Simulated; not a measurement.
# B6MoPb: a trial structure relaxed, part 2 of 2

Aim: relax B6MoPb from this start, ZrTiF6 type (Fm-3m, No. 225), and see where it ends.

DFT PBE, scalar-relativistic, plane waves, PAW. Earlier steps stand in the parts before.

## 4. Full relaxation

The input, input.yaml:

```yaml
crystal:
  lattice:
    - [0.0, 4.526748285, 4.526748285]
    - [4.526748285, 0.0, 4.526748285]
    - [4.526748285, 4.526748285, 0.0]
  atoms:
    - { symbol: B, position: [0.2737186757, 0.2737186757, 0.7262813243] }
    - { symbol: B, position: [0.7262813243, 0.7262813243, 0.2737186757] }
    - { symbol: B, position: [0.7262813243, 0.2737186757, 0.2737186757] }
    - { symbol: B, position: [0.2737186757, 0.7262813243, 0.7262813243] }
    - { symbol: B, position: [0.2737186757, 0.7262813243, 0.2737186757] }
    - { symbol: B, position: [0.7262813243, 0.2737186757, 0.7262813243] }
    - { symbol: Mo, position: [0.5, 0.5, 0.5] }
    - { symbol: Pb, position: [0.0, 0.0, 0.0] }
basis:
  ecutwfc: 420
kpoints:
  mp_grid: { grid: [8, 8, 8] }
hamiltonian:
  xc: pbe
scf:
  occupations: { method: gaussian, width: 0.1 }
output:
  forces: true
  stress: true
  eigenvalues: true
relax:
  adjacent_minimum: "off"
  f_tol: 0.01
  max_steps: 80
  cell: { stress_tol: 0.05 }
```

On the command line:

```console
$ dft run input.yaml --threads 1 --pin off --max-ram 2560MiB --backend cpu --events-out ev --progress --plain --runs-dir out
```

The program printed:

```text
Warning: RAYON_NUM_THREADS=1 ignored (pool sized by the plan → 1); use --threads N
Engine: dft, aarch64-unknown-linux-gnu
Pseudopotentials: kind: paw
Pseudopotential: B, paw, valence charge 3, recommended cutoff 420 eV (normal), B.paw
Pseudopotential: Mo, paw, valence charge 14, recommended cutoff 420 eV (normal), Mo.paw
Pseudopotential: Pb, paw, valence charge 14, recommended cutoff 420 eV (normal), Pb.paw
Functional definition: PBE
  parameter kappa = 0.804
  parameter beta = 0.06672455060314922
  exchange = pbe_x(kappa = kappa, mu = beta*pi^2/3)
  correlation = pbe_c(beta = beta)
Crystal: 8 atoms, lattice volume = 185.519 Å³
Basis set: ecut = 420 eV, 3695 PW (Γ), exchange–correlation on 90×90×90 points (8 copies of the dense FFT grid, shifted against one another)
Bands: 31, of which v1, the nominal top of the filled ones, is band 23 counted from 1 (22 counted from 0)
Symmetry: 48 space group operations
Space group: Fm-3m (ITA 225), of the structure as read, at distance tolerance 5.7e-5 Å
k-points: 29 of 512
Non-local potential: B, projectors of the file, l = 0: 2, l = 1: 2, l = 2: 1
Non-local potential: Mo, projectors of the file, l = 0: 3, l = 1: 2, l = 2: 2, l = 3: 1
Non-local potential: Pb, projectors of the file, l = 0: 2, l = 1: 2, l = 2: 2, l = 3: 2
PAW form: soft (Blöchl's): semilocal exchange-correlation on the pseudo side does not see the compensation charge
PAW one-centre angular grid: B, 110 points (default); XC on 64 Gauss nodes
PAW one-centre angular grid: Mo, 590 points (default); XC on 64 Gauss nodes
PAW one-centre angular grid: Pb, 590 points (default); XC on 64 Gauss nodes
Initial density: superposition of atomic densities (neutral atoms: chi_scale 0, normalization atom), corrected by the library's trained network
Initial wavefunctions: pseudopotential atomic-orbital guess
Functional: x = pbe(κ = 0.804, μ = 0.2195149727645171), c = pbe(β = 0.06672455060314922)
SCF iter   1: F=—  HF=-17780.067403 eV  |F-HF|=—  |Δ(HF+E_count)|=         —  Δρ=1.29e-2  dr2=2.72e-1  ethr=1.77e-3  ⟨swp⟩=6.1  Hψ=3814  notcnv=0
preconditioner: auto → LDOS  [metal: Δε(μ)=0.051 eV  Ē_g=9.294 eV  σ=0.100 eV  W_gap=0.27  n_scr=26 (ndim 8)  ℏωp=16.8 eV  f_vac=0.117  D(μ)=3.05/eV (n_scr^D=14)  β→1.0]
SCF iter   2: F=—  HF=-17780.039447 eV  |F-HF|=—  |Δ(HF+E_count)|=   2.80e-2  Δρ=4.64e-3  dr2=6.54e-2  ethr=5.90e-4  ⟨swp⟩=2.7  Hψ=1690  notcnv=0  defer=72
SCF iter   3: F=—  HF=-17780.032322 eV  |F-HF|=—  |Δ(HF+E_count)|=   7.13e-3  Δρ=2.53e-3  dr2=2.20e-2  ethr=1.42e-4  ⟨swp⟩=2.0  Hψ=1457  notcnv=0  defer=72
SCF iter   4: F=—  HF=-17780.029048 eV  |F-HF|=—  |Δ(HF+E_count)|=   3.27e-3  Δρ=5.98e-4  dr2=8.97e-4  ethr=4.78e-5  ⟨swp⟩=2.0  Hψ=1029  notcnv=0  defer=72
SCF iter   5: F=—  HF=-17780.028937 eV  |F-HF|=—  |Δ(HF+E_count)|=   1.11e-4  Δρ=1.27e-4  dr2=5.66e-5  ethr=1.95e-6  ⟨swp⟩=2.7  Hψ=1438  notcnv=0  defer=72
SCF iter   6: F=—  HF=-17780.029004 eV  |F-HF|=—  |Δ(HF+E_count)|=   6.67e-5  Δρ=2.45e-5  dr2=1.40e-6  ethr=1.23e-7  ⟨swp⟩=2.3  Hψ=1221  notcnv=0  defer=72
SCF iter   7: F=-17780.029004 eV  HF=-17780.029004 eV  |F-HF|=1.91e-9  |Δ(HF+E_count)|=   2.28e-8  Δρ=1.89e-6  dr2=8.63e-9  ethr=2.17e-10  ⟨swp⟩=10.3  Hψ=5175  notcnv=0
SCF 1 converged in 7 iterations: F = -17780.029004 eV  dr2 = 8.63e-9
relax step   1: F+E_penalty+E_count = -17780.02900378 eV  Δ(F+E_penalty+E_count) = +0.000e0 eV  max|allowed force component| = 1.103e-2 eV/Å  Δτ_max = 0.0000 Å  P = +0.082 GPa  Ω = 185.519 Å³  (7 SCF iters, dr2 threshold 1.00e-7 eV, accepted)
Crystal: 8 atoms, lattice volume = 186.121 Å³
Initial density: handed on by an earlier stage of this run
Initial wavefunctions: those handed on with the density
iter 1 solved again at ethr=4.58e-7 eV; its pass at ethr=3.10e-3 eV (dr2=2.11e-4 eV) is discarded
SCF iter   1: F=—  HF=-17780.028832 eV  |F-HF|=—  |Δ(HF+E_count)|=         —  Δρ=3.26e-4  dr2=1.95e-4  ethr=4.58e-7  ⟨swp⟩=2.7  Hψ=4687  notcnv=0
preconditioner: auto → LDOS  [metal: Δε(μ)=0.036 eV  Ē_g=9.152 eV  σ=0.100 eV  W_gap=0.20  n_scr=26 (ndim 8)  ℏωp=16.8 eV  f_vac=0.134  D(μ)=3.29/eV (n_scr^D=14)  β→1.0]
SCF iter   2: F=—  HF=-17780.028825 eV  |F-HF|=—  |Δ(HF+E_count)|=   6.82e-6  Δρ=1.91e-4  dr2=1.03e-4  ethr=4.23e-7  ⟨swp⟩=2.0  Hψ=1301  notcnv=0
SCF iter   3: F=—  HF=-17780.028801 eV  |F-HF|=—  |Δ(HF+E_count)|=   2.39e-5  Δρ=6.13e-5  dr2=1.40e-5  ethr=2.23e-7  ⟨swp⟩=2.0  Hψ=1254  notcnv=0
SCF iter   4: F=—  HF=-17780.028877 eV  |F-HF|=—  |Δ(HF+E_count)|=   7.56e-5  Δρ=1.48e-5  dr2=5.38e-7  ethr=3.05e-8  ⟨swp⟩=2.0  Hψ=1120  notcnv=0
SCF iter   5: F=-17780.028877 eV  HF=-17780.028877 eV  |F-HF|=4.01e-9  |Δ(HF+E_count)|=   4.27e-8  Δρ=2.40e-6  dr2=1.00e-8  ethr=3.70e-11  ⟨swp⟩=5.1  Hψ=4774  notcnv=0
SCF 2 converged in 5 iterations: F = -17780.028877 eV  dr2 = 1.00e-8
relax step   2: F+E_penalty+E_count = -17780.02887684 eV  Δ(F+E_penalty+E_count) = +1.269e-4 eV  max|allowed force component| = 1.146e-2 eV/Å  Δτ_max = 0.0022 Å  P = -0.023 GPa  Ω = 186.121 Å³  energy of the carried Pulay correction = -2.343e-4 eV  (5 SCF iters, dr2 threshold 1.70e-8 eV, accepted)
Crystal: 8 atoms, lattice volume = 185.939 Å³
iter 1 solved again at ethr=7.75e-8 eV; its pass at ethr=3.10e-3 eV (dr2=3.56e-5 eV) is discarded
SCF iter   1: F=—  HF=-17780.028928 eV  |F-HF|=—  |Δ(HF+E_count)|=         —  Δρ=1.26e-4  dr2=3.14e-5  ethr=7.75e-8  ⟨swp⟩=2.0  Hψ=4622  notcnv=0
preconditioner: auto → LDOS  [metal: Δε(μ)=0.035 eV  Ē_g=9.150 eV  σ=0.100 eV  W_gap=0.19  n_scr=26 (ndim 8)  ℏωp=16.8 eV  f_vac=0.134  D(μ)=3.31/eV (n_scr^D=14)  β→1.0]
SCF iter   2: F=—  HF=-17780.028926 eV  |F-HF|=—  |Δ(HF+E_count)|=   1.80e-6  Δρ=8.82e-5  dr2=2.47e-5  ethr=6.83e-8  ⟨swp⟩=2.0  Hψ=1485  notcnv=0
SCF iter   3: F=—  HF=-17780.028919 eV  |F-HF|=—  |Δ(HF+E_count)|=   6.81e-6  Δρ=1.97e-5  dr2=1.42e-6  ethr=5.36e-8  ⟨swp⟩=2.0  Hψ=1242  notcnv=0
SCF iter   4: F=—  HF=-17780.028991 eV  |F-HF|=—  |Δ(HF+E_count)|=   7.13e-5  Δρ=4.23e-6  dr2=4.01e-8  ethr=3.09e-9  ⟨swp⟩=2.0  Hψ=1125  notcnv=0
SCF iter   5: F=-17780.028991 eV  HF=-17780.028991 eV  |F-HF|=5.02e-10  |Δ(HF+E_count)|=  7.24e-10  Δρ=7.38e-7  dr2=7.80e-10  ethr=1.78e-11  ⟨swp⟩=5.7  Hψ=3697  notcnv=0
SCF 3 converged in 5 iterations: F = -17780.028991 eV  dr2 = 7.80e-10
relax step   3: F+E_penalty+E_count = -17780.02899083 eV  Δ(F+E_penalty+E_count) = -1.140e-4 eV  max|allowed force component| = 4.467e-4 eV/Å  Δτ_max = 0.0009 Å  P = +0.001 GPa  Ω = 185.939 Å³  energy of the carried Pulay correction = -1.636e-4 eV  (5 SCF iters, dr2 threshold 8.21e-9 eV, accepted)
Initial wavefunctions: pseudopotential atomic-orbital guess (no wavefunctions were taken with the density)
iter 1 solved again at ethr=4.13e-7 eV; its pass at ethr=3.10e-3 eV (dr2=1.90e-4 eV) is discarded
SCF iter   1: F=—  HF=-17780.028975 eV  |F-HF|=—  |Δ(HF+E_count)|=         —  Δρ=2.20e-5  dr2=2.27e-8  ethr=4.13e-7  ⟨swp⟩=4.0  Hψ=6401  notcnv=0
eigensolver tolerance schedule: the retry pair's looser diagonalisation over-reported the residual by 8385.29 of it (diagonalisation noise at an unbounded share of the residual, at the tolerance the schedule requests for it); recorded, not acted on — ethr = c·dr2/N_el stays at c = 1.0e-1
preconditioner: auto → LDOS  [metal: Δε(μ)=0.035 eV  Ē_g=9.151 eV  σ=0.100 eV  W_gap=0.19  n_scr=26 (ndim 8)  ℏωp=16.8 eV  f_vac=0.134  D(μ)=3.31/eV (n_scr^D=14)  β→1.0]
SCF iter   2: F=—  HF=-17780.029135 eV  |F-HF|=—  |Δ(HF+E_count)|=   1.60e-4  Δρ=1.78e-6  dr2=5.55e-9  ethr=4.93e-11  ⟨swp⟩=3.7  Hψ=2314  notcnv=0
SCF iter   3: F=—  HF=-17780.029135 eV  |F-HF|=—  |Δ(HF+E_count)|=   1.65e-8  Δρ=6.37e-7  dr2=8.25e-10  ethr=1.21e-11  ⟨swp⟩=2.0  Hψ=1456  notcnv=0
SCF iter   4: F=—  HF=-17780.029135 eV  |F-HF|=—  |Δ(HF+E_count)|=   1.64e-8  Δρ=2.30e-7  dr2=1.68e-10  ethr=1.79e-12  ⟨swp⟩=2.0  Hψ=1372  notcnv=0
SCF iter   5: F=-17780.029135 eV  HF=-17780.029135 eV  |F-HF|=1.31e-10  |Δ(HF+E_count)|=  1.20e-10  Δρ=5.63e-8  dr2=5.22e-12  ethr=1.00e-12  ⟨swp⟩=6.6  Hψ=3585  notcnv=0
SCF 4 converged in 5 iterations: F = -17780.029135 eV  dr2 = 5.22e-12
relax step   4: F+E_penalty+E_count = -17780.02913475 eV  Δ(F+E_penalty+E_count) = -1.439e-4 eV  max|allowed force component| = 4.382e-4 eV/Å  Δτ_max = 0.0000 Å  P = +0.002 GPa  Ω = 185.939 Å³  stress off target by 2.02e-3 GPa  SCF on the basis re-selected at this cell (its energy is not comparable with the rows above)  (5 SCF iters)
basis re-selected at this cell: Δ(F+E_penalty+E_count) = -1.439e-4 eV, ΔP = +0.001 GPa vs the last step (what re-selecting the basis moved, of the pressure what is left beyond the Pulay correction that the steps carried, after the strain that the cell walked since its last selection, with what the two solves' SCF thresholds leave and, on support functions, any second-order correction that the steps lacked; it is no measure of the basis error at this ecutwfc). This SCF's stress stands 2.02e-3 GPa from its target on what of the cell is left free (relax.cell.stress_tol is 5.00e-2 GPa) and its largest allowed force component is 4.38e-4 eV/Å (relax.f_tol is 1.00e-2 eV/Å): within both
SCF converged after 5 iterations
Free energy (F): -17780.029135 eV
Harris-Foulkes:  -17780.029135 eV  (|F-HF|=1.31e-10)
Internal energy: -17780.012583 eV  (E = F + TS)
E sigma→0 (E₀):  -17780.020859 eV
Entropy (-TS):   -0.016552 eV (-2.069 meV/atom)
Fermi energy:    3.875524 eV
--- Per-component energies (eV) ---
  E_band       = -442.559366
  E_kinetic    = 961.706631
  E_local      = -4118.741263  (includes V_loc(G=0)·N_el)
  E_nonlocal   = 583.771403
  E_hartree    = 1598.218578
  E_xc         = -572.866995
  E_vxc        = -558.603703  (∫ρ·V_xc dr)
  E_paw        = -14085.545887  (= ΣΔE_a)
  E_vpaw       = -507.129769  (= ΣTr[D̂ρ^β])
  E_aug_tail   = 0.000095  (compensation charges beyond the density's cutoff)
  E_ewald      = -2146.555144
  E_smearing   = -0.016552  (= −TS)
  E_closure    = -0.000000  (closes the sum)
  Σ components = -17780.029135   (vs F -17780.029135, Δ=0.00e0)
--- Forces (eV/Å), atoms counted from 1 ---
  atom   1  B     -0.00000000    -0.00000000    -0.00043819
  atom   2  B      0.00000000     0.00000000     0.00043819
  atom   3  B     -0.00043819    -0.00000000    -0.00000000
  atom   4  B      0.00043819     0.00000000     0.00000000
  atom   5  B     -0.00000000    -0.00043819    -0.00000000
  atom   6  B      0.00000000     0.00043819     0.00000000
  atom   7  Mo     0.00000000    -0.00000000    -0.00000000
  atom   8  Pb     0.00000000    -0.00000000    -0.00000000
  max |Σ_I F_I| component: 9.25e-17 eV/Å
--- Stress (GPa, compression-positive) ---
        0.002022      -0.000000      -0.000000
       -0.000000       0.002022      -0.000000
       -0.000000      -0.000000       0.002022
  P = ⅓ Tr σ = 0.0020 GPa (0.020 kbar)
--- Band table (eV; the first three rows and the last of 29) ---
  k-point 0: bands = ["-56.4032", "-30.7061", "-30.7061", "-30.7061", "-13.0754", "-13.0754", "-12.9258", "-12.9258", "-12.9258", "-6.5190", "-2.7916", "-1.9467", "-1.9467", "-1.8727", "-1.8727", "-1.8727", "0.7279", "0.7279", "0.7279", "1.7103", "1.7103", "1.7103", "2.9061", "2.9061", "5.6634", "5.6634", "5.6634", "6.0147", "6.2998", "6.2998", "6.2998"]
  k-point 1: bands = ["-56.4032", "-30.7061", "-30.7061", "-30.7061", "-13.0755", "-13.0755", "-12.9258", "-12.9257", "-12.9257", "-6.4854", "-3.0971", "-2.1449", "-2.1449", "-1.6354", "-1.6354", "-1.5399", "0.7672", "0.7699", "0.7699", "1.4567", "1.4567", "1.5951", "3.1964", "3.1964", "5.3745", "5.3745", "5.7098", "5.7471", "6.3078", "6.4089", "6.4089"]
  k-point 2: bands = ["-56.4032", "-30.7061", "-30.7061", "-30.7061", "-13.0755", "-13.0755", "-12.9257", "-12.9256", "-12.9256", "-6.3970", "-3.5631", "-2.3213", "-2.3213", "-1.3485", "-1.3485", "-0.9889", "0.7928", "0.8123", "0.8123", "1.0898", "1.0898", "1.4079", "3.7066", "3.7066", "4.9407", "4.9407", "5.1229", "5.8406", "6.6001", "6.6001", "6.6955"]
  k-point 28: bands = ["-56.4032", "-30.7061", "-30.7061", "-30.7061", "-13.0761", "-13.0753", "-12.9255", "-12.9255", "-12.9251", "-6.2141", "-3.7760", "-2.3479", "-2.3479", "-2.2210", "-1.6389", "-0.5996", "0.5277", "0.9703", "0.9703", "1.2814", "2.5928", "2.5928", "3.5459", "3.7908", "4.8709", "4.8709", "5.0529", "5.0529", "5.2730", "5.4381", "5.6748"]
--- Relaxed structure (3 steps of the walk, 3 accepted, 1 SCFs on fresh bases) ---
  F+E_penalty+E_count = -17780.02913475 eV   max|allowed force component| = 4.382e-4 eV/Å   (the final SCF, on the basis selected at the relaxed cell)
  cell:  # Å, volume = 185.9391 Å³
    - [-8.407363854277724e-34, 4.53016001821499, 4.53016001821499]
    - [4.53016001821499, -1.1337202773192687e-33, 4.53016001821499]
    - [4.53016001821499, 4.53016001821499, -5.22275633371798e-34]
  atoms:
    - { symbol: B, position: [0.273862743178884, 0.273862743178884, 0.726137256821116] }
    - { symbol: B, position: [0.7261372568211162, 0.7261372568211162, 0.2738627431788837] }
    - { symbol: B, position: [0.726137256821116, 0.273862743178884, 0.273862743178884] }
    - { symbol: B, position: [0.2738627431788837, 0.7261372568211162, 0.7261372568211162] }
    - { symbol: B, position: [0.273862743178884, 0.726137256821116, 0.273862743178884] }
    - { symbol: B, position: [0.7261372568211162, 0.2738627431788837, 0.7261372568211162] }
    - { symbol: Mo, position: [0.49999999999999994, 0.49999999999999994, 0.49999999999999994] }
    - { symbol: Pb, position: [1.7963261444393144e-20, -5.987753814797735e-21, -5.987753814797836e-21] }
```

It took 49 s on 1 thread of Arm Neoverse V1, shared host; peak memory 0.52 GiB.

Relaxation path:

| step | energy from step 1 (eV/cell) | largest force component (eV/Å) | pressure (GPa) | volume (Å³) |
| --- | --- | --- | --- | --- |
| 1 | 0.0000 | 0.0110 | 0.08 | 185.52 |
| 2 | 0.0001 | 0.0115 | -0.02 | 186.12 |
| 3 | 0.0000 | 0.0004 | 0.00 | 185.94 |
| 4 | -0.0001 | 0.0004 | 0.00 | 185.94 |

Step 1 is the start. Step 4 repeats the geometry before it on a plane-wave basis chosen anew for that cell, so its energy need not be comparable with the rows above.

Lengths and angles in the start's conventional setting:

|  | before | after | change |
| --- | --- | --- | --- |
| a (Å) | 9.053 | 9.060 | +0.1 % |
| b (Å) | 9.053 | 9.060 | +0.1 % |
| c (Å) | 9.053 | 9.060 | +0.1 % |
| volume (Å³/atom) | 23.19 | 23.24 | +0.2 % |
| shortest distance (Å) | 2.049 | 2.049 | 0.0 % |
| space group (0.01 Å) | Fm-3m | Fm-3m | same |

The run keeps the 48 symmetry operations of the start, so it could not have lowered the symmetry.

## 5. Variant: hubbard.sites [{species: Mo, l: d, u_eff: 3.0}], hubbard.double_counting fll

The input, input.yaml:

```yaml
crystal:
  lattice:
    - [0.0, 4.5301600182, 4.5301600182]
    - [4.5301600182, 0.0, 4.5301600182]
    - [4.5301600182, 4.5301600182, 0.0]
  atoms:
    - { symbol: B, position: [0.2738627432, 0.2738627432, 0.7261372568] }
    - { symbol: B, position: [0.7261372568, 0.7261372568, 0.2738627432] }
    - { symbol: B, position: [0.7261372568, 0.2738627432, 0.2738627432] }
    - { symbol: B, position: [0.2738627432, 0.7261372568, 0.7261372568] }
    - { symbol: B, position: [0.2738627432, 0.7261372568, 0.2738627432] }
    - { symbol: B, position: [0.7261372568, 0.2738627432, 0.7261372568] }
    - { symbol: Mo, position: [0.5, 0.5, 0.5] }
    - { symbol: Pb, position: [0.0, 0.0, 0.0] }
basis:
  ecutwfc: 420
kpoints:
  mp_grid: { grid: [8, 8, 8] }
hamiltonian:
  xc: pbe
  hubbard: { sites: [{ species: Mo, l: d, u_eff: 3.0 }], double_counting: fll }
scf:
  occupations: { method: gaussian, width: 0.1 }
output:
  forces: true
  eigenvalues: true
  stress: true
```

On the command line:

```console
$ dft run input.yaml --threads 1 --pin off --max-ram 2560MiB --backend cpu --events-out ev --progress --plain --runs-dir out
```

The program printed, shortened:

```text
Warning: RAYON_NUM_THREADS=1 ignored (pool sized by the plan → 1); use --threads N
B: projections on atomic orbitals take those of the free atom [He] 2s2 2p1, of charge +0.00 (hamiltonian.pseudopotentials.projection_atoms); the dataset's partial waves leave at most 3.0e-9 of an orbital's norm unspanned inside its sphere
Mo: projections on atomic orbitals take those of the free atom [Ar 3d10] 4s2 4p6 4d5 5s1, of charge +0.00 (hamiltonian.pseudopotentials.projection_atoms); the dataset's partial waves leave at most 6.0e-6 of an orbital's norm unspanned inside its sphere
Pb: projections on atomic orbitals take those of the free atom [Xe 4f14] 5d10 6s2 6p2, of charge +0.00 (hamiltonian.pseudopotentials.projection_atoms); the dataset's partial waves leave at most 2.1e-5 of an orbital's norm unspanned inside its sphere
[...]
Pseudopotentials: kind: paw
[...]
SCF converged after 9 iterations
Free energy (F): -17776.372528 eV
[...]
E sigma→0 (E₀):  -17776.364624 eV
Entropy (-TS):   -0.015809 eV (-1.976 meV/atom)
Fermi energy:    3.862833 eV
[...]
--- Forces (eV/Å), atoms counted from 1 ---
  atom   1  B     -0.00000000     0.00000000     0.06220040
  atom   2  B      0.00000000     0.00000000    -0.06220040
  atom   3  B      0.06220040    -0.00000000    -0.00000000
  atom   4  B     -0.06220040     0.00000000    -0.00000000
  atom   5  B      0.00000000     0.06220040     0.00000000
  atom   6  B     -0.00000000    -0.06220040    -0.00000000
  atom   7  Mo     0.00000000     0.00000000     0.00000000
  atom   8  Pb     0.00000000    -0.00000000    -0.00000000
[...]
--- Stress (GPa, compression-positive) ---
       -0.222126       0.000000       0.000000
        0.000000      -0.222126      -0.000000
        0.000000      -0.000000      -0.222126
  P = ⅓ Tr σ = -0.2221 GPa (-2.221 kbar)
--- Band table (eV; the first three rows and the last of 29) ---
[...]
Occupation matrices written to <dir>
```

Run time: 17 s. Hardware: 1 thread of Arm Neoverse V1, shared host; peak memory 0.62 GiB.

```csv
run,ending,energy change,pressure (GPa),gap (eV),force (eV/Å),cycles,time
step 4,converged,0,0.0,0.00,0.00,-,49 s
variant,converged,+457.1 meV/atom (Hubbard term changed: no physical gain or loss),-0.2,0.00,0.06,9,17 s
```

Changing the Hubbard U and double counting of the Hubbard term moves the energy by +457.1 meV/atom, and the largest force goes from 0.00 to 0.06 eV/Å. The U term adds an energy of its own, so the shift says nothing about which run is better.

## 6. Results

This closing draws on all 2 parts. Changes of volume or cell count from the first structure of part 1.

Formation energies count from the elements, computed with the same settings in runs not shown here.

```
                          quantity                                                                      value
               cell (conventional)  a = 9.060 Å, b = 9.060 Å, c = 9.060 Å, α = 90.00°, β = 90.00°, γ = 90.00°
                       space group                                                            Fm-3m (No. 225)
                            volume                                                              23.24 Å³/atom
                   gap on the mesh                                                               none (metal)
formation energy from the elements                                                             +2.238 eV/atom
```

What this shows: The space group stayed Fm-3m, and from the first guess the volume went from 14.22 to 23.24 Å³/atom. The formation energy of +2.24 eV/atom is positive, so the elements lie lower than this structure; another structure of the compound can lie lower. Spin-orbit coupling is left out for Pb.
